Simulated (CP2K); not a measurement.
# One shape, several levels: singlet C2H6In+

Aim: a comparison of 3 runs (PBE0/TZV2P-MOLOPT-PBE0-GTH, revPBE-D3(BJ)/TZV2P-MOLOPT-PBE-GTH, PM6) of singlet C2H6In+. 

The results are computed with CP2K 2026.2.

3 further runs of the same task are left out: 3 set aside as unsound or not needed.

### Step 1. The structure to begin with

The species is C2H6In+ (9 atoms), meant as a singlet with charge +1. As SMILES of the parent species, `C[In]C`. Geometry: relaxed at PBE0-D4/def2-TZVP. That shape belongs to the parent species and isn't relaxed for this state.

Bond lengths: C1–In2 2.198 Å, In2–C3 2.198 Å, C1–H4 1.093 Å, C1–H5 1.089 Å, C1–H6 1.093 Å, C3–H7 1.093 Å, C3–H8 1.089 Å, C3–H9 1.093 Å. Some angles: C1–In2–C3 117.7°, In2–C1–H4 108.5°, In2–C1–H5 112.1°, In2–C1–H6 108.5°, In2–C3–H7 108.5°, In2–C3–H8 112.1°, In2–C3–H9 108.5°, H4–C1–H5 109.5°, H4–C1–H6 108.7°, H5–C1–H6 109.5°.

### Step 2. The energy at PBE0/TZV2P-MOLOPT-PBE0-GTH (core potential) (run 1)

File molecule.inp:

```
&GLOBAL
  PROJECT_NAME molecule
  RUN_TYPE ENERGY
  PRINT_LEVEL MEDIUM
&END GLOBAL

&FORCE_EVAL
  METHOD Quickstep
  &DFT
    BASIS_SET_FILE_NAME BASIS_MOLOPT_UZH
    BASIS_SET_FILE_NAME BASIS_ADMM_UZH
    POTENTIAL_FILE_NAME POTENTIAL_UZH
    CHARGE 1
    MULTIPLICITY 1
    &QS
      METHOD GPW
      EPS_DEFAULT 1.0E-10
    &END QS
    &MGRID
      CUTOFF 400
      REL_CUTOFF 50
      NGRIDS 4
    &END MGRID
    &POISSON
      PERIODIC NONE
      POISSON_SOLVER MULTIPOLE
    &END POISSON
    &SCF
      SCF_GUESS ATOMIC
      EPS_SCF 1.0E-06
      MAX_SCF 150
      ADDED_MOS 5
      &DIAGONALIZATION
        ALGORITHM STANDARD
      &END DIAGONALIZATION
      &MIXING
        METHOD DIRECT_P_MIXING
        ALPHA 0.4
      &END MIXING
    &END SCF
    &XC
      &XC_FUNCTIONAL
        &PBE
          SCALE_X 0.75
          SCALE_C 1.0
        &END PBE
      &END XC_FUNCTIONAL
      &HF
        FRACTION 0.25
        &SCREENING
          EPS_SCHWARZ 1.0E-09
          SCREEN_ON_INITIAL_P F
        &END SCREENING
        &INTERACTION_POTENTIAL
          POTENTIAL_TYPE COULOMB
        &END INTERACTION_POTENTIAL
        &MEMORY
          MAX_MEMORY 1050
        &END MEMORY
      &END HF
    &END XC
    &AUXILIARY_DENSITY_MATRIX_METHOD
      ADMM_TYPE ADMMS
      EXCH_CORRECTION_FUNC PBEX
    &END AUXILIARY_DENSITY_MATRIX_METHOD
    &PRINT
      &MOMENTS
        PERIODIC F
        REFERENCE COM
        MAX_MOMENT 1
      &END MOMENTS
      &MO ON
        ENERGIES T
        OCCUPATION_NUMBERS T
        NDIGITS 6
        &EACH
          QS_SCF 0
        &END EACH
        ADD_LAST NUMERIC
      &END MO
      &HIRSHFELD OFF
      &END HIRSHFELD
    &END PRINT
  &END DFT
  &SUBSYS
    &CELL
      ABC [angstrom] 9.6 12.3 9.1
      PERIODIC NONE
    &END CELL
    &COORD
      C      0.456290     1.815870     0.183390
      In     0.277560     0.050300    -1.113490
      C     -0.450470    -1.814830    -0.206650
      H     -0.527030     2.036110     0.607180
      H      0.821920     2.686500    -0.358540
      H      1.143860     1.578810     0.999510
      H     -1.445190    -1.633350     0.208840
      H     -0.500920    -2.628420    -0.928380
      H      0.223960    -2.091000     0.608130
    &END COORD
    &TOPOLOGY
      &CENTER_COORDINATES
      &END CENTER_COORDINATES
    &END TOPOLOGY
    &KIND C
      BASIS_SET ORB TZV2P-MOLOPT-PBE0-GTH-q4
      BASIS_SET AUX_FIT admm-tzp-q4
      POTENTIAL GTH-PBE0-q4
    &END KIND
    &KIND In
      BASIS_SET ORB TZV2P-MOLOPT-PBE0-GTH-q13
      BASIS_SET AUX_FIT admm-tzp-q13
      POTENTIAL GTH-PBE0-q13
    &END KIND
    &KIND H
      BASIS_SET ORB TZV2P-MOLOPT-PBE0-GTH-q1
      BASIS_SET AUX_FIT admm-tzp-q1
      POTENTIAL GTH-PBE0-q1
    &END KIND
  &END SUBSYS
&END FORCE_EVAL
```

Run with:

```bash
OMP_NUM_THREADS=1 cp2k.psmp -i molecule.inp > molecule.out 2>&1
```

The program printed:

```text
CP2K| version string:                                       CP2K version 2026.2
[...]
 GLOBAL| Method name                                                        CP2K
[...]
 GLOBAL| Run type                                                         ENERGY
[...]
 DFT| Spin restricted Kohn-Sham (RKS) calculation                            RKS
 DFT| Multiplicity                                                             1
[...]
 DFT| Charge                                                                   1
[...]
 FUNCTIONAL| PBE:
 QS| Method:                                                                 GPW
[...]
 QS| Density cutoff [a.u.]:                                                200.0
[...]
 QS| Relative density cutoff [a.u.]:                                        25.0
[...]
                             - Atoms:                                          9
[...]
                             - Spherical basis functions:                    183
[...]
 Number of electrons:                                                         26
[...]
     1 P_Mix/Diag. 0.40E+00    4.5     2.06247697       -68.3939306135 -6.84E+01
[...]
  *** SCF run converged in    16 steps ***
[...]
  Overlap energy of the core charge distribution:               0.00000203201102
  Self energy of the core charge distribution:               -124.59359487596276
  Core Hamiltonian energy:                                     38.63631491925746
  Hartree energy:                                              26.99104535509333
  Exchange-correlation energy:                                 -9.85503129583923
  Hartree-Fock Exchange energy:                                -2.63378968329897
  Total energy:                                               -71.45505354873916
[...]
 ENERGY| Total FORCE_EVAL ( QS ) energy [hartree]            -71.455053548739158
[...]
```

Wall time 49 s (1 thread of Arm Neoverse V2, shared host); peak memory 1.1 GiB.

### Step 3. The energy at revPBE-D3(BJ)/TZV2P-MOLOPT-PBE-GTH (core potential) (run 2)

File molecule.xyz:

```xyz
9

C      0.456290     1.815870     0.183390
In     0.277560     0.050300    -1.113490
C     -0.450470    -1.814830    -0.206650
H     -0.527030     2.036110     0.607180
H      0.821920     2.686500    -0.358540
H      1.143860     1.578810     0.999510
H     -1.445190    -1.633350     0.208840
H     -0.500920    -2.628420    -0.928380
H      0.223960    -2.091000     0.608130
```

File job.inp:

```
&GLOBAL
  PROJECT_NAME job
  RUN_TYPE ENERGY
  PRINT_LEVEL MEDIUM
&END GLOBAL

&FORCE_EVAL
  METHOD QUICKSTEP
  &DFT
    BASIS_SET_FILE_NAME BASIS_MOLOPT_UZH
    POTENTIAL_FILE_NAME POTENTIAL_UZH
    CHARGE 1
    MULTIPLICITY 1
    &QS
      METHOD GPW
      EPS_DEFAULT 1.0E-10
    &END QS
    ! plane-wave cutoff in Ry
    &MGRID
      CUTOFF 400
      REL_CUTOFF 50
      NGRIDS 4
    &END MGRID
    ! cluster boundary conditions
    &POISSON
      PERIODIC NONE
      POISSON_SOLVER MULTIPOLE
    &END POISSON
    ! self-consistent field
    &SCF
      SCF_GUESS ATOMIC
      EPS_SCF 1.0E-06
      MAX_SCF 80
      ADDED_MOS 3
      &DIAGONALIZATION
        ALGORITHM STANDARD
      &END DIAGONALIZATION
      &MIXING
        METHOD BROYDEN_MIXING
        ALPHA 0.3
        NBUFFER 8
      &END MIXING
    &END SCF
    &XC
      &XC_FUNCTIONAL
        &PBE
          PARAMETRIZATION REVPBE
        &END PBE
      &END XC_FUNCTIONAL
      &VDW_POTENTIAL
        POTENTIAL_TYPE PAIR_POTENTIAL
        &PAIR_POTENTIAL
          TYPE DFTD3(BJ)
          PARAMETER_FILE_NAME dftd3.dat
          REFERENCE_FUNCTIONAL revPBE
          R_CUTOFF 15
        &END PAIR_POTENTIAL
      &END VDW_POTENTIAL
    &END XC
    ! extra output
    &PRINT
      &MOMENTS
        PERIODIC F
        REFERENCE COM
        MAX_MOMENT 1
      &END MOMENTS
      &MO ON
        ENERGIES T
        OCCUPATION_NUMBERS T
        NDIGITS 6
        &EACH
          QS_SCF 0
        &END EACH
        ADD_LAST NUMERIC
      &END MO
      &HIRSHFELD OFF
      &END HIRSHFELD
    &END PRINT
  &END DFT
  &SUBSYS
    &CELL
      ABC [angstrom] 9.6 12.3 9.1
      PERIODIC NONE
    &END CELL
    &TOPOLOGY
      COORD_FILE_NAME molecule.xyz
      COORD_FILE_FORMAT XYZ
      &CENTER_COORDINATES
      &END CENTER_COORDINATES
    &END TOPOLOGY
    &KIND C
      BASIS_SET TZV2P-MOLOPT-PBE-GTH-q4
      POTENTIAL GTH-PBE-q4
    &END KIND
    &KIND In
      BASIS_SET TZV2P-MOLOPT-PBE-GTH-q13
      POTENTIAL GTH-PBE-q13
    &END KIND
    &KIND H
      BASIS_SET TZV2P-MOLOPT-PBE-GTH-q1
      POTENTIAL GTH-PBE-q1
    &END KIND
  &END SUBSYS
&END FORCE_EVAL
```

Run with:

```bash
OMP_NUM_THREADS=1 cp2k.psmp job.inp > job.out
```

The program printed:

```text
CP2K| version string:                                       CP2K version 2026.2
[...]
 GLOBAL| Method name                                                        CP2K
[...]
 GLOBAL| Run type                                                         ENERGY
[...]
 DFT| Spin restricted Kohn-Sham (RKS) calculation                            RKS
 DFT| Multiplicity                                                             1
[...]
 DFT| Charge                                                                   1
[...]
 FUNCTIONAL| PBE:
[...]
 QS| Method:                                                                 GPW
[...]
 QS| Density cutoff [a.u.]:                                                200.0
[...]
 QS| Relative density cutoff [a.u.]:                                        25.0
[...]
                             - Atoms:                                          9
[...]
                             - Spherical basis functions:                    183
[...]
 Number of electrons:                                                         26
[...]
     1 NoMix/Diag. 0.30E+00    1.4     1.33495134       -69.9870579090 -7.00E+01
[...]
  *** SCF run converged in    25 steps ***
[...]
  Overlap energy of the core charge distribution:               0.00000184731252
  Self energy of the core charge distribution:               -125.06351201827621
  Core Hamiltonian energy:                                     39.25315286102468
  Hartree energy:                                              27.65418302540655
  Exchange-correlation energy:                                -12.83604215644264
  Dispersion energy:                                           -0.01306955836332
  Total energy:                                               -71.00528599933841
[...]
 ENERGY| Total FORCE_EVAL ( QS ) energy [hartree]            -71.005285999338412
[...]
```

It took 42 s on 1 thread of Arm Neoverse V2, shared host; peak memory 1.6 GiB.

### Step 4. A single-point energy at PM6 (run 3)

File mol.inp:

```
&GLOBAL
  PROJECT_NAME mol
  RUN_TYPE ENERGY
  PRINT_LEVEL MEDIUM
&END GLOBAL

&FORCE_EVAL
  METHOD QUICKSTEP
  &DFT
    CHARGE 1
    # Quickstep
    &QS
      METHOD PM6
      EPS_DEFAULT 1.0E-10
      &SE
        &COULOMB
          CUTOFF [angstrom] 50
          RC_RANGE [angstrom] 0
        &END COULOMB
        &EXCHANGE
          CUTOFF [angstrom] 50
          RC_RANGE [angstrom] 0
        &END EXCHANGE
      &END SE
    &END QS
    # isolated system
    &POISSON
      PERIODIC NONE
      POISSON_SOLVER ANALYTIC
    &END POISSON
    # SCF settings
    &SCF
      SCF_GUESS ATOMIC
      EPS_SCF 1.0E-07
      MAX_SCF 150
      ADDED_MOS 4
      &DIAGONALIZATION
        ALGORITHM STANDARD
      &END DIAGONALIZATION
      &MIXING
        METHOD DIRECT_P_MIXING
        ALPHA 0.4
      &END MIXING
    &END SCF
    # extra output
    &PRINT
      &MOMENTS
        PERIODIC F
        REFERENCE COM
        MAX_MOMENT 1
      &END MOMENTS
      &MO ON
        ENERGIES T
        OCCUPATION_NUMBERS T
        NDIGITS 6
        &EACH
          QS_SCF 0
        &END EACH
        ADD_LAST NUMERIC
      &END MO
      &HIRSHFELD OFF
      &END HIRSHFELD
    &END PRINT
  &END DFT
  # atoms, cell and kinds
  &SUBSYS
    &CELL
      ABC 14.6 17.3 14.1
      PERIODIC NONE
    &END CELL
    &COORD
      C      0.456290     1.815870     0.183390
      In     0.277560     0.050300    -1.113490
      C     -0.450470    -1.814830    -0.206650
      H     -0.527030     2.036110     0.607180
      H      0.821920     2.686500    -0.358540
      H      1.143860     1.578810     0.999510
      H     -1.445190    -1.633350     0.208840
      H     -0.500920    -2.628420    -0.928380
      H      0.223960    -2.091000     0.608130
    &END COORD
    &TOPOLOGY
      &CENTER_COORDINATES
      &END CENTER_COORDINATES
    &END TOPOLOGY
  &END SUBSYS
&END FORCE_EVAL
```

Run with:

```bash
OMP_NUM_THREADS=1 cp2k.psmp -i mol.inp > mol.out 2>&1
```

The program printed:

```text
CP2K| version string:                                       CP2K version 2026.2
[...]
 GLOBAL| Method name                                                        CP2K
[...]
 GLOBAL| Run type                                                         ENERGY
[...]
                             - Atoms:                                          9
[...]
                             - Spherical basis functions:                     18
[...]
 Number of electrons:                                                         16
[...]
     1 P_Mix/Diag. 0.40E+00    0.0     0.76069517        -8.8229684038 -8.82E+00
[...]
    18 DIIS/Diag.  0.25E-07    0.0     0.00000007       -13.6642113355 -1.43E-12
  *** SCF run converged in    18 steps ***
  Core-core repulsion energy [eV]:                            696.92594051283368
  Core Hamiltonian energy [eV]:                              -573.70713804448656
  Two-electron integral energy [eV]:                         -990.08180443137564
  Electronic energy [eV]:                                   -1068.74804026017432
  Total energy [eV]:                                         -371.82209974734070
  Atomic reference energy [eV]:                               381.38360149972380
  Heat of formation [kcal/mol]:                               220.49348597527407
[...]
 SE_DIPOLE| Moment [Debye]         -0.00060009      -0.00015266       0.00289509
 SE_DIPOLE| Derivative [a.u.]       0.00000000       0.00000000       0.00000000
 ENERGY| Total FORCE_EVAL ( QS ) energy [hartree]            -13.664211335497885
[...]
```

It took 0.26 s on 1 thread of Arm Neoverse V2, shared host.

### Step 5. The series

```
run                                                level  core potential  iteration cap  energy (Eh)  HOMO energy (eV)  LUMO energy (eV)  HOMO–LUMO gap (eV)  wall time
  1          PBE0/TZV2P-MOLOPT-PBE0-GTH (core potential)        GTH-PBE0            150   -71.455054            -12.76             -8.70                4.06       49 s
  2  revPBE-D3(BJ)/TZV2P-MOLOPT-PBE-GTH (core potential)         GTH-PBE             80   -71.005286            -11.71             -9.36                2.36       42 s
  3                                                  PM6               –            150   -13.664211            -16.80             -7.12                9.68     0.26 s
```

### Step 6. Outcome

| quantity | value |
| --- | --- |
| run 3: total energy | -13.66421 Eh |
| run 3: HOMO energy | -16.80 eV |
| run 3: LUMO energy | -7.12 eV |
| run 3: HOMO–LUMO gap | 9.68 eV |
| run 3: heat of formation | 220.5 kcal/mol |

What this shows: The HOMO–LUMO gap runs from 2.36 eV (revPBE-D3(BJ)/TZV2P-MOLOPT-PBE-GTH) to 9.68 eV (PM6). The two ends differ in method and basis and Hamiltonian and core potential. Totals of different functionals can't be ranked against each other. All runs together took 91 s, the longest 49 s.
